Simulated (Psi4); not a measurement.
# HfCl4 (hafnium tetrachloride): TPSS/def2-SVP (core potential), part 2 of 2

Psi4 1.11. Earlier steps stand in the parts before.

### 3 The doublet cation

run.py reads:

```python
import psi4

psi4.set_memory(2200000000)
psi4.set_num_threads(1)
psi4.core.set_output_file('run.log', False)

molecule = psi4.geometry("""
1 2
Cl    -0.09433513    -0.41294295     4.35969266
Hf     0.00022677    -0.00005669     0.00005669
Cl     2.84641887    -2.87570963    -1.67815239
Cl    -3.99146062    -0.77786796    -1.62658176
Cl     1.23915011     4.06657724    -1.05501520
units bohr
symmetry c1
no_reorient
no_com
""")

options = {'basis': 'def2-SVP', 'reference': 'uks', 'puream': True, 'e_convergence': 1e-09, 'd_convergence': 1e-08, 'scf_type': 'pk', 'dft_radial_points': 99, 'dft_spherical_points': 590, 'maxiter': 100}
psi4.set_options(options)

e_tot, wfn = psi4.gradient("tpss", molecule=molecule, return_wfn=True)
psi4.oeprop(wfn, "WIBERG_LOWDIN_INDICES", "MULLIKEN_CHARGES", "DIPOLE")
print('gradient / Eh bohr^-1')
print(e_tot.np.round(6))
print(f'energy = {wfn.energy():.10f} Eh')
```

The run is started by

```
$ python run.py
```

run.log:

```text
gradient() will perform analytic gradient computation.

   => Loading Basis Set <=

    Name: DEF2-SVP
    Role: ORBITAL
    Keyword: BASIS

    !!!  WARNING: ECP capability is in beta. Please check occupations closely.  !!!

         ---------------------------------------------------------
                                   SCF
                              UKS Reference
                        1 Threads,   2098 MiB Core
         ---------------------------------------------------------

  ==> Geometry <==

    Molecular point group: c1
    Full point group: C1

    Geometry (in Bohr), charge = 1, multiplicity = 2:

       Center              X                  Y                   Z               Mass
    ------------   -----------------  -----------------  -----------------  -----------------
         CL          -0.094335130000    -0.412942950000     4.359692660000    34.968852682000
         HF           0.000226770000    -0.000056690000     0.000056690000   179.946557000000
         CL           2.846418870000    -2.875709630000    -1.678152390000    34.968852682000
         CL          -3.991460620000    -0.777867960000    -1.626581760000    34.968852682000
         CL           1.239150110000     4.066577240000    -1.055015200000    34.968852682000

  Running in c1 symmetry.

  Rotational constants: A =      0.03365  B =      0.03365  C =      0.03365 [cm^-1]
  Rotational constants: A =   1008.84222  B =   1008.77695  C =   1008.66601 [MHz]
  Nuclear repulsion =  428.719924223727617

  Charge       = 1
  Multiplicity = 2
  Electrons    = 79
  Nalpha       = 40
  Nbeta        = 39

  ==> Algorithm <==

  SCF Algorithm Type is PK.
  DIIS enabled.
  MOM disabled.
  Fractional occupation disabled.
  Guess Type is SAD.
  Energy threshold   = 1.00e-09
  Density threshold  = 1.00e-08
  Integral threshold = 1.00e-12

  ==> Primary Basis <==

  Basis Set: DEF2-SVP
    Blend: DEF2-SVP
    Number of shells: 44
    Number of basis functions: 104
    Number of Cartesian functions: 113
    Spherical Harmonics?: true
    Max angular momentum: 3

  Core potential: DEF2-SVP
    Number of shells: 4
    Number of ECP primitives: 10
    Number of ECP core electrons: 60
    Max angular momentum: 3

  ==> DFT Potential <==

   => LibXC <=

    Version 7.1.2

   => Composite Functional: TPSS <=

    TPSS Meta-GGA XC Functional

    Deriv               =              1
    GGA                 =           TRUE
    Meta                =           TRUE

    Exchange Hybrid     =          FALSE
    MP2 Hybrid          =          FALSE

   => Exchange Functionals <=

    1.0000   XC_MGGA_X_TPSS

   => Correlation Functionals <=

    1.0000   XC_MGGA_C_TPSS

   => LibXC Density Thresholds  <==

    XC_MGGA_C_TPSS:  1.00E-15
    XC_MGGA_X_TPSS:  1.00E-15

   => Molecular Quadrature <=

    Radial Scheme          =       TREUTLER
    Pruning Scheme         =           NONE
    Nuclear Scheme         =       TREUTLER

    Blocking Scheme        =         OCTREE
    BS radius alpha        =              1
    Pruning alpha          =              1
    Radial Points          =             99
    Spherical Points       =            590
    Total Points           =         278606
    Total Blocks           =           2230
    Max Points             =            256
    Max Functions          =             92
    Weights Tolerance      =       1.00E-15

  ==> Integral Setup <==

  Using in-core PK algorithm.
   Calculation information:
      Number of atoms:                   5
      Number of AO shells:              44
      Number of primitives:             91
      Number of atomic orbitals:       113
      Number of basis functions:       104

      Integral cutoff                 1.00e-12
      Number of threads:                 1

  Performing in-core PK
  Using 29817060 doubles for integral storage.
  We computed 347504 shell quartets total.
  Whereas there are 490545 unique shell quartets.

  ==> DiskJK: Disk-Based J/K Matrices <==

    J tasked:                  Yes
    K tasked:                   No
    wK tasked:                  No
    Memory [MiB]:              892
    Schwarz Cutoff:          1E-12

  Cached 50.0% of DFT collocation blocks in 0.637 [GiB].

  Minimum eigenvalue in the overlap matrix is 9.2711722233E-03.
  Reciprocal condition number of the overlap matrix is 2.3937337686E-03.
    Using symmetric orthogonalization.

  ==> Pre-Iterations <==

  SCF Guess: Superposition of Atomic Densities via on-the-fly atomic UHF (no occupation information).

   -------------------------
    Irrep   Nso     Nmo
   -------------------------
     A        104     104
   -------------------------
    Total     104     104
   -------------------------

  ==> Iterations <==

                        Total Energy        Delta E     RMS |[F,P]|

   @UKS iter SAD: -1888.28987137735112   -1.88829e+03   0.00000e+00
   @UKS iter   1: -1888.18196776022069    1.07904e-01   3.23514e-03 DIIS/ADIIS
   @UKS iter   2: -1887.70573740797431    4.76230e-01   8.58876e-03 DIIS/ADIIS
   @UKS iter   3: -1888.18503237126333   -4.79295e-01   2.65567e-03 DIIS/ADIIS
   @UKS iter   4: -1888.15151491394840    3.35175e-02   3.31296e-03 DIIS/ADIIS
   @UKS iter   5: -1888.22761540965485   -7.61005e-02   1.57523e-03 DIIS/ADIIS
   @UKS iter   6: -1888.23004190112579   -2.42649e-03   1.48719e-03 DIIS/ADIIS
   @UKS iter   7: -1888.24237685168805   -1.23350e-02   9.77027e-04 DIIS/ADIIS
   @UKS iter   8: -1888.23241711930586    9.95973e-03   1.36858e-03 DIIS/ADIIS
   @UKS iter   9: -1888.23865335773758   -6.23624e-03   1.16626e-03 DIIS/ADIIS
   @UKS iter  10: -1888.23884665040487   -1.93293e-04   1.14547e-03 DIIS/ADIIS
   @UKS iter  11: -1888.23819245187178    6.54199e-04   1.17510e-03 DIIS/ADIIS
   @UKS iter  12: -1888.24253552511482   -4.34307e-03   1.00980e-03 DIIS/ADIIS
   @UKS iter  13: -1888.24098706094946    1.54846e-03   1.07127e-03 DIIS/ADIIS
   @UKS iter  14: -1888.24309133997076   -2.10428e-03   9.91731e-04 DIIS/ADIIS
   @UKS iter  15: -1888.24027116757861    2.82017e-03   1.05334e-03 DIIS/ADIIS
   @UKS iter  16: -1888.24308472162056   -2.81355e-03   9.73621e-04 DIIS/ADIIS
   @UKS iter  17: -1888.24256498383920    5.19738e-04   9.98308e-04 DIIS/ADIIS
   @UKS iter  18: -1888.24383376486321   -1.26878e-03   9.56066e-04 DIIS/ADIIS
   @UKS iter  19: -1888.25372243486959   -9.88867e-03   2.06366e-04 DIIS/ADIIS
   @UKS iter  20: -1888.25273681765270    9.85617e-04   3.63146e-04 DIIS/ADIIS
   @UKS iter  21: -1888.25295785625485   -2.21039e-04   3.33803e-04 DIIS/ADIIS
   @UKS iter  22: -1888.25343683015899   -4.78974e-04   2.61504e-04 DIIS/ADIIS
   @UKS iter  23: -1888.25414245618799   -7.05626e-04   6.06829e-05 DIIS
   @UKS iter  24: -1888.25409622174061    4.62344e-05   8.88019e-05 DIIS
   @UKS iter  25: -1888.25411317266571   -1.69509e-05   7.95656e-05 DIIS
   @UKS iter  26: -1888.25412299753793   -9.82487e-06   7.34715e-05 DIIS
   @UKS iter  27: -1888.25418108758458   -5.80900e-05   8.58873e-06 DIIS
   @UKS iter  28: -1888.25418167457724   -5.86993e-07   5.23149e-06 DIIS
   @UKS iter  29: -1888.25418175672326   -8.21460e-08   4.34350e-06 DIIS
   @UKS iter  30: -1888.25418192287702   -1.66154e-07   1.89846e-06 DIIS
   @UKS iter  31: -1888.25418191558856    7.28846e-09   2.04420e-06 DIIS
   @UKS iter  32: -1888.25418195457542   -3.89869e-08   7.93353e-07 DIIS
   @UKS iter  33: -1888.25418196103897   -6.46355e-09   1.98053e-07 DIIS
   @UKS iter  34: -1888.25418196145392   -4.14957e-10   3.52558e-08 DIIS
   @UKS iter  35: -1888.25418196146393   -1.00044e-11   1.74009e-08 DIIS
   @UKS iter  36: -1888.25418196146552   -1.59162e-12   1.06238e-08 DIIS
   @UKS iter  37: -1888.25418196146916   -3.63798e-12   2.57735e-09 DIIS
  Energy and wave function converged.

  ==> Post-Iterations <==

   Electrons on quadrature grid:
      Nalpha   =   39.9999995537 ; deviation = -4.463e-07
      Nbeta    =   38.9999994898 ; deviation = -5.102e-07
      Ntotal   =   78.9999990435 ; deviation = -9.565e-07

   @Spin Contamination Metric:   3.100565999E-03
   @S^2 Expected:                7.500000000E-01
   @S^2 Observed:                7.531005660E-01
   @S   Expected:                5.000000000E-01
   @S   Observed:                5.000000000E-01

    Orbital Energies [Eh]
    ---------------------

    Alpha Occupied:

       1A   -101.207197     2A   -101.207160     3A   -101.207157
       4A   -101.207155     5A     -9.480908     6A     -9.480888
       7A     -9.480884     8A     -9.480882     9A     -7.264244
[... 9 lines of this table left out ...]
      37A     -0.528010    38A     -0.526475    39A     -0.513841
      40A     -0.513841

    Alpha Virtual:

      41A     -0.307895    42A     -0.303920    43A     -0.266030
      44A     -0.266028    45A     -0.265253    46A     -0.202886
      47A     -0.117107    48A     -0.117106    49A     -0.115401
[... 17 lines of this table left out ...]
     101A      1.173007   102A      1.344994   103A     71.411726
     104A    706.629005

    Beta Occupied:

       1A   -101.205572     2A   -101.205535     3A   -101.205532
       4A   -101.205530     5A     -9.479553     6A     -9.479533
       7A     -9.479530     8A     -9.479528     9A     -7.260033
[... 9 lines of this table left out ...]
      37A     -0.522876    38A     -0.506809    39A     -0.506809

    Beta Virtual:

      40A     -0.504785    41A     -0.305173    42A     -0.304209
      43A     -0.264464    44A     -0.264407    45A     -0.264405
      46A     -0.201224    47A     -0.115047    48A     -0.115047
[... 18 lines of this table left out ...]
     103A     71.411100   104A    706.626972

    Final Occupation by Irrep:
              A
    DOCC [    39 ]
    SOCC [     1 ]
    NA   [    40 ]
    NB   [    39 ]

  @UKS Final Energy: -1888.25418196146916

   => Energetics <=

    Nuclear Repulsion Energy =            428.7199242237276167
    One-Electron Energy =               -3458.6707898068548275
    Two-Electron Energy =                1260.4369186847711717
    DFT Exchange-Correlation Energy =    -118.7402350631129906
    Empirical Dispersion Energy =           0.0000000000000000
    VV10 Nonlocal Energy =                  0.0000000000000000
    Total Energy =                      -1888.2541819614691576

  UHF NO Occupations:
  HONO-2 :   38  A 1.9997465
  HONO-1 :   39  A 1.9992531
  HONO-0 :   40  A 1.0000000
  LUNO+0 :   41  A 0.0007469
  LUNO+1 :   42  A 0.0002535
  LUNO+2 :   43  A 0.0002534
  LUNO+3 :   44  A 0.0000536

Computation Completed

Properties will be evaluated at   0.000000,   0.000000,   0.000000 [a0]

Properties computed using the SCF density matrix

 Multipole Moments:

 ------------------------------------------------------------------------------------
     Multipole            Electronic (a.u.)      Nuclear  (a.u.)        Total (a.u.)
 ------------------------------------------------------------------------------------

 L = 1.  Multiply by 2.5417464519 to convert [e a0] to [Debye]
 Dipole X            :          0.0014010           -0.0011338            0.0002672
 Dipole Y            :         -0.0003530            0.0002836           -0.0000694
 Dipole Z            :          0.0003498           -0.0002834            0.0000663
 Magnitude           :                                                    0.0002839

 ------------------------------------------------------------------------------------

	total time  =        156 seconds =       2.60 minutes

         ------------------------------------------------------------
                                   SCF GRAD
         ------------------------------------------------------------

  ==> Geometry <==

    Molecular point group: c1
    Full point group: C1

    Geometry (in Bohr), charge = 1, multiplicity = 2:

       Center              X                  Y                   Z               Mass
    ------------   -----------------  -----------------  -----------------  -----------------
         CL          -0.094335130000    -0.412942950000     4.359692660000    34.968852682000
         HF           0.000226770000    -0.000056690000     0.000056690000   179.946557000000
         CL           2.846418870000    -2.875709630000    -1.678152390000    34.968852682000
         CL          -3.991460620000    -0.777867960000    -1.626581760000    34.968852682000
         CL           1.239150110000     4.066577240000    -1.055015200000    34.968852682000

  Nuclear repulsion =  428.719924223727617

  ==> Basis Set <==

  Basis Set: DEF2-SVP
    Blend: DEF2-SVP
    Number of shells: 44
    Number of basis functions: 104
    Number of Cartesian functions: 113
    Spherical Harmonics?: true
    Max angular momentum: 3

  Core potential: DEF2-SVP
    Number of shells: 4
    Number of ECP primitives: 10
    Number of ECP core electrons: 60
    Max angular momentum: 3

  ==> DirectJKGrad: Integral-Direct SCF Gradients <==

    Gradient:                    1
    J tasked:                  Yes
    K tasked:                   No
    wK tasked:                  No
    Integrals threads:           1
    Schwarz Cutoff:          1E-12

  ==> DFT Potential <==

   => LibXC <=

    Version 7.1.2

   => Composite Functional: TPSS <=

    TPSS Meta-GGA XC Functional

    Deriv               =              1
    GGA                 =           TRUE
    Meta                =           TRUE

    Exchange Hybrid     =          FALSE
    MP2 Hybrid          =          FALSE

   => Exchange Functionals <=

    1.0000   XC_MGGA_X_TPSS

   => Correlation Functionals <=

    1.0000   XC_MGGA_C_TPSS

   => LibXC Density Thresholds  <==

    XC_MGGA_C_TPSS:  1.00E-15
    XC_MGGA_X_TPSS:  1.00E-15

   => Molecular Quadrature <=

    Radial Scheme          =       TREUTLER
    Pruning Scheme         =           NONE
    Nuclear Scheme         =       TREUTLER

    Blocking Scheme        =         OCTREE
    BS radius alpha        =              1
    Pruning alpha          =              1
    Radial Points          =             99
    Spherical Points       =            590
    Total Points           =         278606
    Total Blocks           =           2230
    Max Points             =            256
    Max Functions          =             92
    Weights Tolerance      =       1.00E-15

  -Total Gradient:
     Atom            X                  Y                   Z
    ------   -----------------  -----------------  -----------------
       1        0.000733919711     0.002725890972    -0.013504694837
       2       -0.000020854899     0.000006150528    -0.000002745541
       3       -0.010017423506     0.008369520763     0.004436936747
       4        0.013078965672     0.001310557956     0.004277719794
       5       -0.003811560835    -0.012397189047     0.004789587212

	total time  =         16 seconds =       0.27 minutes

Properties will be evaluated at   0.000000,   0.000000,   0.000000 [a0]
OEProp: No title given, name of density matrix used for the following properties is 'SCF alpha density'

 Multipole Moments:

 ------------------------------------------------------------------------------------
     Multipole            Electronic (a.u.)      Nuclear  (a.u.)        Total (a.u.)
 ------------------------------------------------------------------------------------

 L = 1.  Multiply by 2.5417464519 to convert [e a0] to [Debye]
 Dipole X            :          0.0014010           -0.0011338            0.0002672
 Dipole Y            :         -0.0003530            0.0002836           -0.0000694
 Dipole Z            :          0.0003498           -0.0002834            0.0000663
 Magnitude           :                                                    0.0002839

 ------------------------------------------------------------------------------------
  Mulliken Charges: (a.u.)
   Center  Symbol    Alpha    Beta     Spin     Total
       1    CL     8.63165  8.36092  0.27073  0.00743
       2    HF     5.47342  5.55629 -0.08288  0.97029
       3    CL     8.63167  8.36092  0.27075  0.00741
       4    CL     8.63162  8.36094  0.27068  0.00745
       5    CL     8.63165  8.36093  0.27072  0.00742

   Total alpha = 40.00000, Total beta = 39.00000, Total charge =  1.00000

  Wiberg Bond Indices using Orthogonal Lowdin Orbitals:

  Total Bond Index:
  Irrep: 1 Size: 5 x 5

                 1                   2                   3                   4                   5

    1     0.00000000000000     1.78193807473455     0.09917516029858     0.09913587971995     0.17508197966541
    2     1.78193807473455     0.00000000000000     1.78185197417228     1.78210054082350     1.78196235145193
    3     0.09917516029858     1.78185197417228     0.00000000000000     0.17507253589101     0.09917082321340
    4     0.09913587971995     1.78210054082350     0.17507253589101     0.00000000000000     0.09913265439550
    5     0.17508197966541     1.78196235145193     0.09917082321340     0.09913265439550     0.00000000000000

  Alpha Contribution:
  Irrep: 1 Size: 5 x 5

                 1                   2                   3                   4                   5

    1     0.00000000000000     0.88645804393686     0.01849761112955     0.01850116908873     0.02020477022852
    2     0.88645804393686     0.00000000000000     0.88642053064184     0.88652887201773     0.88647056044241
    3     0.01849761112955     0.88642053064184     0.00000000000000     0.02020552504291     0.01849830611827
    4     0.01850116908873     0.88652887201773     0.02020552504291     0.00000000000000     0.01850155018442
    5     0.02020477022852     0.88647056044241     0.01849830611827     0.01850155018442     0.00000000000000

  Beta Contribution:
  Irrep: 1 Size: 5 x 5

                 1                   2                   3                   4                   5

    1     0.00000000000000     0.89548003079769     0.08067754916903     0.08063471063122     0.15487720943689
    2     0.89548003079769     0.00000000000000     0.89543144353044     0.89557166880577     0.89549179100953
    3     0.08067754916903     0.89543144353044     0.00000000000000     0.15486701084810     0.08067251709512
    4     0.08063471063122     0.89557166880577     0.15486701084810     0.00000000000000     0.08063110421108
    5     0.15487720943689     0.89549179100953     0.08067251709512     0.08063110421108     0.00000000000000

  Atomic Valences:

 #  #
 Irrep: 1
      1:    2.155331094418490
      2:    7.127852941182267
      3:    2.155270493575263
      4:    2.155441610829953
      5:    2.155347808726242
```

Standard output:

```text
gradient / Eh bohr^-1
[[ 7.3400e-04  2.7260e-03 -1.3505e-02]
 [-2.1000e-05  6.0000e-06 -3.0000e-06]
 [-1.0017e-02  8.3700e-03  4.4370e-03]
 [ 1.3079e-02  1.3110e-03  4.2780e-03]
 [-3.8120e-03 -1.2397e-02  4.7900e-03]]
energy = -1888.2541819615 Eh
```

Run time: 2.9 min. Hardware: 1 thread of Intel Xeon Platinum 8259CL at 2.50GHz (Skylake/Cascade Lake), shared host; peak memory 1.1 GiB.

### 4 Outcome

What follows sums up all 2 parts.

At TPSS/def2-SVP (core potential):

| quantity | value |
| --- | --- |
| singlet HfCl4: total energy | -1888.66275 Eh |
| singlet HfCl4: dipole moment | 0.00 D |
| singlet HfCl4: HOMO energy | -8.50 eV |
| singlet HfCl4: LUMO energy | -2.89 eV |
| singlet HfCl4: HOMO–LUMO gap | 5.61 eV |
| singlet HfCl4: largest force on an atom | 0.470 eV/Å |
| doublet cation: total energy | -1888.25418 Eh |
| doublet cation: HOMO energy (highest over α and β) | -13.79 eV |
| doublet cation: LUMO energy (lowest over α and β) | -13.74 eV |
| doublet cation: ⟨S²⟩ | 0.753 |
| doublet cation: largest force on an atom | 0.711 eV/Å |
| vertical ionisation energy (to the doublet cation) | 11.118 eV |

**Reading.** Removing an electron at fixed nuclei costs 11.12 eV (1073 kJ/mol). The largest force (singlet HfCl4) is 0.47 eV/Å: the shape isn't a stationary point for this species at this level. −ε(HOMO) before ionisation, 8.50 eV, is 2.62 eV below this ionisation energy.
